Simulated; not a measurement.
# Ti4Al3N3: the cost of one run

Method: DFT PBE, scalar-relativistic, plane waves, PAW.

2 further runs of the same task are left out: 2 set aside as unsound or not needed.

## 1. Starting point

It takes space group P6_3mc (No. 186, hexagonal). The conventional cell has a = 3.130 Å, b = 3.130 Å, c = 5.018 Å, α = 90.00°, β = 90.00°, γ = 120.00°. Al (site symmetry 3m) has 4 N at 1.90 to 1.91 Å as nearest neighbours. N (site symmetry 3m) is surrounded by 4 Al at 1.90 to 1.91 Å.

Structure file:

```cif
data_structure
_symmetry_space_group_name_H-M 'P6_3mc'
_symmetry_Int_Tables_number 186
_cell_length_a 3.1302
_cell_length_b 3.1302
_cell_length_c 5.0180
_cell_angle_alpha 90.000
_cell_angle_beta 90.000
_cell_angle_gamma 120.000
_cell_volume 42.58
loop_
_atom_site_label
_atom_site_type_symbol
_atom_site_symmetry_multiplicity
_atom_site_Wyckoff_symbol
_atom_site_fract_x
_atom_site_fract_y
_atom_site_fract_z
_atom_site_occupancy
Al1 Al 2 b 0.33333 0.66667 0.00173 1
N1 N 2 b 0.33333 0.66667 0.38327 1
```

It is the result of an earlier relaxation at this level (volume 10.65 Å³/atom; gap on the mesh: 4.03 eV).

## 2. Building the stack

8 atoms of Ti (001) lie on 12 atoms of AlN (100), with vacuum above and below. The planes that meet are AlN and Ti. The film is shifted by (0.5, 0.5) of the plane's vectors.

The stack as built. Its planes from the bottom up:

| plane | atoms per cell | height over the lowest (Å) |
| --- | --- | --- |
| 1 | AlN | 0.00 |
| 2 | AlN | 0.90 |
| 3 | AlN | 2.71 |
| 4 | AlN | 3.61 |
| 5 | AlN | 5.42 |
| 6 | AlN | 6.33 |
| 7 | Ti2 | 8.70 |
| 8 | Ti2 | 10.96 |
| 9 | Ti2 | 13.22 |
| 10 | Ti2 | 15.48 |

## 3. Relaxing the stack

File input.yaml:

```yaml
crystal:
  lattice:
    - [3.1302395627, 0.0, 0.0]
    - [0.0, 5.0179796555, 0.0]
    - [0.0, 0.0, 30.4758392155]
  atoms:
    - { symbol: Al, position: [0.0, 0.0017287175, 0.2460965864] }
    - { symbol: "N", position: [0.0, 0.3832712825, 0.2460965864] }
    - { symbol: Al, position: [0.5, 0.5017287175, 0.2757470358] }
    - { symbol: "N", position: [0.5, 0.8832712825, 0.2757470358] }
    - { symbol: Al, position: [0.5, 0.0017287175, 0.3350479345] }
    - { symbol: "N", position: [0.5, 0.3832712825, 0.3350479345] }
    - { symbol: Al, position: [0.0, 0.5017287175, 0.3646983838] }
    - { symbol: "N", position: [0.0, 0.8832712825, 0.3646983838] }
    - { symbol: Al, position: [0.0, 0.0017287175, 0.4239992825] }
    - { symbol: "N", position: [0.0, 0.3832712825, 0.4239992825] }
    - { symbol: Al, position: [0.5, 0.5017287175, 0.4536497319] }
    - { symbol: "N", position: [0.5, 0.8832712825, 0.4536497319] }
    - { symbol: Ti, position: [0.0, 0.3832712825, 0.5314162532] }
    - { symbol: Ti, position: [0.5, 0.8832712825, 0.5314162532] }
    - { symbol: Ti, position: [0.5, 0.243948164, 0.60557864] }
    - { symbol: Ti, position: [0.0, 0.743948164, 0.60557864] }
    - { symbol: Ti, position: [0.0, 0.3832712825, 0.6797410268] }
    - { symbol: Ti, position: [0.5, 0.8832712825, 0.6797410268] }
    - { symbol: Ti, position: [0.5, 0.243948164, 0.7539034136] }
    - { symbol: Ti, position: [0.0, 0.743948164, 0.7539034136] }
basis:
  ecutwfc: 420
kpoints:
  mp_grid: { grid: [11, 7, 1] }
hamiltonian:
  xc: pbe
scf:
  occupations: { method: gaussian, width: 0.1 }
output:
  forces: true
  eigenvalues: true
  populations: true
  write_density: true
  write_potential: true
  elf: true
  volumetric_format: npy
relax:
  adjacent_minimum: "off"
  f_tol: 0.03
  max_steps: 70
efield:
  axis: 3
  dipole_correction: true
  ramp_width: 0.04
```

Launch:

```bash
dft run input.yaml --threads 4 --pin off --max-ram 10240MiB --backend cpu --events-out ev --progress --plain --runs-dir out
```

Q: Estimate wall time and peak memory on 4 threads of Intel Xeon Platinum 8259CL at 2.50GHz (Skylake/Cascade Lake), shared host.

About 6.8 min, with a peak of 1.8 GiB.
